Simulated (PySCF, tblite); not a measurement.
# C₆H₁₆AlAsO₂, a complex of two parts: infrared bands, interaction energy, NMR shifts, core binding energies and electronic excitations

Wanted: the infrared bands, interaction energy, NMR shifts, core binding energies and electronic excitations for `C=CC(C)OC` with `C[O][AlH][AsH2]`.

Programs: tblite 0.8.0 and PySCF 2.14.0. All values are calculated, for the isolated system unless a continuum is named. Atoms count from 0, parts from 1.

## 1. The system as given

26 atoms, charge 0, multiplicity 1; geometry: rigid parts in contact. Parts: 1 = atoms 0–15, `C=CC(C)OC`, charge 0; 2 = atoms 16–25, `C[O][AlH][AsH2]`, charge 0.

## 2. Bringing the parts together with GFN2-xTB

The job: settings as JSON, then the geometry in Å.

```
{"job": {"kind": "dock", "xc": "GFN2-xTB", "basis": "xTB"}, "charge": 0, "multiplicity": 1, "parts": [{"atoms": "0-15", "charge": 0, "multiplicity": 1}, {"atoms": "16-25", "charge": 0, "multiplicity": 1}]}
C     -1.695723     0.715604    -0.761483
C     -0.531924     0.227091    -1.145437
C      0.613913    -0.062359    -0.206397
C      1.614063     1.095847    -0.241306
O      0.206283    -0.223786     1.139778
C     -0.420997    -1.451204     1.401328
H     -2.487678     0.927182    -1.459575
H     -1.894954     0.921093     0.277418
H     -0.322741     0.027174    -2.187834
H      1.120473    -0.985334    -0.542697
H      1.126272     2.000177     0.111406
H      1.973481     1.251806    -1.254711
H      2.455029     0.875673     0.410438
H      0.260291    -2.291855     1.212089
H     -0.693910    -1.439357     2.454994
H     -1.321879    -1.587751     0.791989
C      7.298007    -1.141096     0.678031
O      5.940343    -1.218514     1.007310
Al     4.322199    -1.378078     1.301821
As     3.321326    -0.516167     3.309112
H      7.560211    -1.935382    -0.023898
H      7.905021    -1.248266     1.580137
H      7.514461    -0.174433     0.217216
H      3.540463    -2.057512     0.146310
H      3.663516     0.827527     2.689782
H      2.016523    -0.502446     2.547287
```

Level: GFN2-xTB search for minima from random contacts, gas phase.

On the command line:

```
$ OMP_NUM_THREADS=1 python cluster_run.py task.json out
```

This one command runs all jobs of the session in turn.

Standard output:

```text
step      E/eV     max force
  0    -886.92015    0.296
  1    -886.92352    0.196
  2    -886.92540    0.069
  3    -886.92573    0.059
  4    -886.92625    0.085
  5    -886.92687    0.088
  6    -886.92768    0.093
  7    -886.92829    0.063
  8    -886.92879    0.060
  9    -886.92937    0.077
 10    -886.93024    0.101
 11    -886.93126    0.099
 12    -886.93223    0.057
 13    -886.93301    0.057
 14    -886.93374    0.067
 15    -886.93455    0.078
 16    -886.93531    0.067
 17    -886.93594    0.060
 18    -886.93648    0.054
 19    -886.93694    0.055
 20    -886.93737    0.053
 21    -886.93781    0.058
 22    -886.93830    0.054
 23    -886.93883    0.058
 24    -886.93937    0.054
 25    -886.93986    0.049
 26    -886.94029    0.048
 27    -886.94069    0.045
 28    -886.94114    0.053
 29    -886.94168    0.074
 30    -886.94236    0.092
 31    -886.94323    0.096
 32    -886.94425    0.081
 33    -886.94532    0.068
 34    -886.94645    0.071
 35    -886.94757    0.071
 36    -886.94836    0.068
 37    -886.94885    0.054
 38    -886.94923    0.045
 39    -886.94962    0.043
 40    -886.95004    0.059
 41    -886.95048    0.056
 42    -886.95086    0.041
 43    -886.95122    0.036
 44    -886.95164    0.056
 45    -886.95228    0.074
 46    -886.95323    0.106
 47    -886.95455    0.109
 48    -886.95596    0.089
 49    -886.95711    0.066
 50    -886.95791    0.072
 51    -886.95860    0.067
 52    -886.95939    0.064
 53    -886.96031    0.079
 54    -886.96130    0.084
 55    -886.96248    0.084
 56    -886.96397    0.082
 57    -886.96631    0.119
 58    -886.96849    0.110
 59    -886.97148    0.107
 60    -886.97482    0.110
 61    -886.98038    0.195
 62    -886.98655    0.344
 63    -886.99822    0.461
 64    -887.01211    0.380
 65    -887.03802    0.365
 66    -887.06197    0.512
 67    -887.08704    0.601
 68    -887.11197    0.439
 69    -887.14612    0.377
 70    -887.16167    0.411
 71    -887.17623    0.282
 72    -887.19701    0.304
 73    -887.20721    0.328
 74    -887.21670    0.249
 75    -887.22492    0.251
 76    -887.23411    0.205
 77    -887.24555    0.241
 78    -887.25755    0.234
 79    -887.26746    0.196
 80    -887.27884    0.221
 81    -887.29081    0.224
 82    -887.30387    0.254
 83    -887.31358    0.217
 84    -887.32122    0.199
 85    -887.32855    0.216
 86    -887.33669    0.172
 87    -887.34265    0.231
 88    -887.34877    0.229
 89    -887.35676    0.201
 90    -887.36577    0.194
 91    -887.37509    0.187
 92    -887.38332    0.176
 93    -887.39156    0.234
 94    -887.39974    0.210
 95    -887.40976    0.233
 96    -887.41824    0.187
 97    -887.42708    0.174
 98    -887.43695    0.204
 99    -887.44598    0.213
100    -887.45605    0.248
101    -887.46801    0.244
102    -887.47908    0.355
103    -887.48797    0.264
104    -887.49868    0.169
105    -887.50633    0.158
106    -887.51227    0.166
107    -887.51885    0.201
108    -887.52439    0.182
109    -887.53031    0.197
110    -887.53499    0.122
111    -887.53877    0.121
112    -887.54203    0.097
113    -887.54562    0.125
114    -887.55008    0.174
115    -887.55553    0.146
116    -887.56119    0.141
117    -887.56707    0.170
118    -887.57348    0.209
119    -887.58272    0.274
120    -887.59390    0.290
121    -887.60534    0.240
122    -887.61455    0.186
123    -887.62312    0.184
124    -887.62918    0.213
125    -887.63533    0.193
126    -887.64106    0.183
127    -887.64793    0.161
128    -887.65400    0.269
129    -887.66020    0.188
130    -887.66450    0.155
131    -887.66759    0.154
132    -887.67086    0.178
133    -887.67516    0.207
134    -887.67870    0.175
135    -887.68160    0.114
136    -887.68396    0.076
137    -887.68560    0.085
138    -887.68686    0.075
139    -887.68782    0.077
140    -887.68877    0.075
141    -887.69023    0.099
142    -887.69227    0.108
143    -887.69442    0.111
144    -887.69614    0.084
145    -887.69733    0.082
146    -887.69833    0.068
147    -887.69926    0.082
148    -887.69999    0.053
149    -887.70052    0.056
150    -887.70101    0.049
151    -887.70165    0.072
152    -887.70248    0.083
153    -887.70335    0.066
154    -887.70403    0.065
155    -887.70449    0.045
156    -887.70485    0.041
157    -887.70518    0.039
158    -887.70551    0.039
159    -887.70581    0.035
160    -887.70610    0.037
161    -887.70637    0.038
162    -887.70661    0.044
163    -887.70681    0.031
164    -887.70700    0.034
165    -887.70721    0.037
166    -887.70747    0.039
167    -887.70777    0.045
168    -887.70805    0.032
169    -887.70831    0.033
170    -887.70856    0.031
171    -887.70879    0.035
172    -887.70904    0.041
173    -887.70933    0.041
174    -887.70969    0.040
175    -887.71008    0.036
176    -887.71044    0.044
177    -887.71079    0.053
178    -887.71118    0.046
179    -887.71161    0.041
180    -887.71203    0.035
181    -887.71237    0.045
182    -887.71267    0.052
183    -887.71298    0.043
184    -887.71332    0.044
185    -887.71365    0.041
186    -887.71393    0.035
187    -887.71413    0.037
188    -887.71432    0.032
189    -887.71456    0.035
190    -887.71484    0.037
191    -887.71515    0.039
192    -887.71545    0.033
193    -887.71575    0.033
194    -887.71611    0.052
195    -887.71656    0.058
196    -887.71713    0.062
197    -887.71782    0.069
198    -887.71866    0.073
199    -887.71966    0.073
200    -887.72079    0.066
201    -887.72079    0.066
202    -887.72996    0.064
203    -887.73448    0.073
204    -887.73813    0.124
205    -887.74216    0.111
206    -887.74518    0.178
207    -887.75023    0.125
208    -887.75278    0.096
209    -887.75475    0.150
210    -887.75392    0.449
211    -887.75174    0.408
212    -887.74779    0.457
213    -887.75141    0.491
214    -887.75084    0.368
215    -887.75636    0.237
216    -887.75537    0.224
217    -887.75912    0.175
218    -887.75969    0.114
219    -887.76064    0.114
220    -887.76168    0.069
221    -887.76255    0.075
222    -887.76379    0.074
223    -887.76573    0.125
224    -887.76871    0.131
225    -887.77114    0.129
226    -887.77486    0.194
227    -887.77701    0.147
228    -887.77768    0.182
229    -887.77977    0.140
230    -887.78176    0.123
231    -887.77850    0.260
232    -887.78190    0.157
233    -887.77293    0.311
234    -887.77920    0.354
235    -887.77378    0.319
236    -887.77577    0.310
237    -887.78391    0.172
238    -887.78354    0.138
239    -887.78569    0.156
240    -887.78448    0.253
241    -887.78785    0.069
242    -887.78843    0.097
243    -887.78906    0.041
244    -887.78950    0.034
245    -887.79039    0.041
246    -887.79114    0.043
247    -887.79073    0.078
248    -887.79148    0.025
249    -887.79154    0.022
250    -887.79166    0.025
251    -887.79174    0.016
252    -887.79180    0.015
253    -887.79181    0.022
254    -887.79183    0.015

distinct minima (kcal/mol above the lowest): 0.00 13.93 15.78 17.89
binding energy -25.057 kcal/mol
```

Run time: 21 s. Hardware: 1 thread of Intel Xeon 6975P-C, shared host.

Relaxation path:

```csv
step,energy from step 0 (eV),largest force (eV/Å)
0,0.0000,0.2963
10,-0.0101,0.1012
20,-0.0172,0.0533
30,-0.0222,0.0926
40,-0.0299,0.0590
50,-0.0378,0.0729
60,-0.0547,0.1090
70,-0.2415,0.4115
80,-0.3587,0.2208
90,-0.4456,0.1937
100,-0.5359,0.2472
110,-0.6148,0.1222
120,-0.6737,0.2897
130,-0.7443,0.1554
140,-0.7686,0.0750
150,-0.7809,0.0484
160,-0.7859,0.0375
170,-0.7884,0.0311
180,-0.7919,0.0345
190,-0.7947,0.0367
200,-0.8006,0.0665
210,-0.8338,0.4487
220,-0.8415,0.0690
230,-0.8616,0.1228
240,-0.8643,0.2530
250,-0.8715,0.0249
254,-0.8717,0.0144
```

Distances of close pairs at the start and the end, largest changes first:

```csv
bond,before (Å),after (Å),change (Å)
O4–Al18,4.278,1.988,-2.290
Al18–As19,2.403,2.435,+0.032
Al18–H23,1.552,1.574,+0.022
C16–O17,1.399,1.389,-0.011
O17–Al18,1.652,1.663,+0.010
As19–H25,1.511,1.501,-0.010
C2–O4,1.416,1.425,+0.009
O4–C5,1.403,1.411,+0.008
```

Bonds that formed: O4–Al18.

Contacts between the parts in the structure taken on (a selection, picked against the atoms' radii; other short pairs can be missing):

```csv
atoms,distance (Å),kind (by distance and angle),angle (°)
O4···Al18,1.99,bonding distance,–
C5···Al18,2.79,inside the van der Waals sum,–
H14···Al18,2.52,inside the van der Waals sum,–
```

Minima and a leading contact of each: 0.00 kcal/mol, O4···Al18 1.99 Å (bond); 13.93 kcal/mol, C1···Al18 2.81 Å (inside the van der Waals sum); 15.78 kcal/mol, C1···Al18 2.75 Å (inside the van der Waals sum); 17.89 kcal/mol, H8···Al18 2.41 Å (inside the van der Waals sum).

## 3. Harmonic vibrations: GFN2-xTB

The job: settings as JSON, then the geometry in Å.

```
{"job": {"kind": "ir", "xc": "GFN2-xTB", "basis": "xTB"}, "charge": 0, "multiplicity": 1, "parts": [{"atoms": "0-15", "charge": 0, "multiplicity": 1}, {"atoms": "16-25", "charge": 0, "multiplicity": 1}]}
C     -0.326040     0.589632     0.084740
C     -0.060464    -0.392070    -0.754964
C      1.206144    -1.212029    -0.712383
C      2.278914    -0.556215    -1.573204
O      1.712725    -1.354669     0.612123
C      0.964753    -2.261414     1.392998
H     -1.227183     1.172741     0.012857
H      0.357169     0.846733     0.885385
H     -0.733424    -0.640760    -1.563555
H      1.001617    -2.222383    -1.100838
H      2.431245     0.465674    -1.239660
H      1.971747    -0.552984    -2.615576
H      3.212615    -1.103121    -1.469724
H      0.994997    -3.261864     0.951741
H      1.437706    -2.289529     2.374764
H     -0.073698    -1.934792     1.491345
C      4.862241     1.365745     0.134983
O      3.983449     0.569386     0.857328
Al     3.024748    -0.426208     1.781774
As     1.799959     0.584340     3.627833
H      4.831035     1.109496    -0.929982
H      5.884230     1.221952     0.495981
H      4.599608     2.422081     0.248847
H      3.745851    -1.794714     2.071713
H      2.038882    -0.729741     4.341154
H      3.168654     1.036995     4.045426
```

With the program's defaults for keys left out, this is: GFN2-xTB harmonic vibrations, gas phase.

Standard output:

```text
mode    cm-1     km/mol
  1      17.1      0.02
  2      41.7      0.34
  3      49.2      0.71
  4      60.9      0.54
  5      84.0      0.17
  6      92.4      0.60
  7     101.8      0.19
  8     108.9      0.26
  9     144.5      1.77
 10     149.3      0.65
 11     187.2      0.63
 12     194.2      8.47
 13     202.3      1.34
 14     214.3      0.18
 15     248.0     32.67
 16     291.0      0.22
 17     309.6      6.61
 18     319.1      0.58
 19     353.0     41.22
 20     461.8      3.72
 21     468.9      0.88
 22     483.5      7.56
 23     599.8     97.51
 24     609.0     20.91
 25     633.5    304.27
 26     664.7      3.39
 27     715.3    207.32
 28     840.7     12.20
 29     901.8     10.71
 30     909.6     13.39
 31     999.9    105.93
 32    1004.0     91.55
 33    1016.7     17.79
 34    1048.2     18.36
 35    1069.4     28.06
 36    1104.5      1.99
 37    1119.7     51.00
 38    1134.8      2.73
 39    1149.2      1.35
 40    1151.2      0.02
 41    1183.8     25.43
 42    1206.5    238.21
 43    1270.2      1.67
 44    1291.5      1.42
 45    1327.2     10.99
 46    1384.8      1.69
 47    1388.9      3.17
 48    1392.8     18.24
 49    1426.3      0.53
 50    1444.8     15.84
 51    1459.9      4.78
 52    1472.5      8.76
 53    1478.0      4.81
 54    1491.5      1.29
 55    1498.0      2.30
 56    1619.3    340.58
 57    1707.7      2.66
 58    1796.8    841.00
 59    1887.1    734.06
 60    2856.0     51.38
 61    2913.9     61.06
 62    2932.9     44.67
 63    2953.8     61.03
 64    2954.5     24.54
 65    2965.7     20.64
 66    2994.7      4.53
 67    3025.5      5.96
 68    3041.4      9.39
 69    3046.5     20.67
 70    3062.2      8.37
 71    3070.0     42.47
 72    3132.9     24.25
```

Wall time 4.5 s (1 thread of Intel Xeon 6975P-C, shared host); peak memory 0.19 GiB.

The strongest bands and the atoms that carry them:

```csv
cm⁻¹,km/mol,atoms
634,304.3,H23 71 %
715,207.3,"H23 53 %, Al18 30 %"
1206,238.2,"O17 60 %, C16 35 %"
1619,340.6,H23 96 %
1797,841.0,H24 98 %
1887,734.1,H25 99 %
```

Strongest bands of the parts alone (cm⁻¹, km/mol): part 1: 1135 (58), 2801 (78), 2886 (62); part 2: 1735 (460), 1788 (626), 1841 (690). Tight-binding stretches of bonds to Ge, As and heavier atoms can be hundreds of cm⁻¹ off.

On forming the cluster at 298.15 K and 1 atm (harmonic, kcal/mol): zero-point energy +1.37, all enthalpy terms beyond the electronic energy +1.45, −TΔS +12.96.

(Continued in part 2 of 4.)
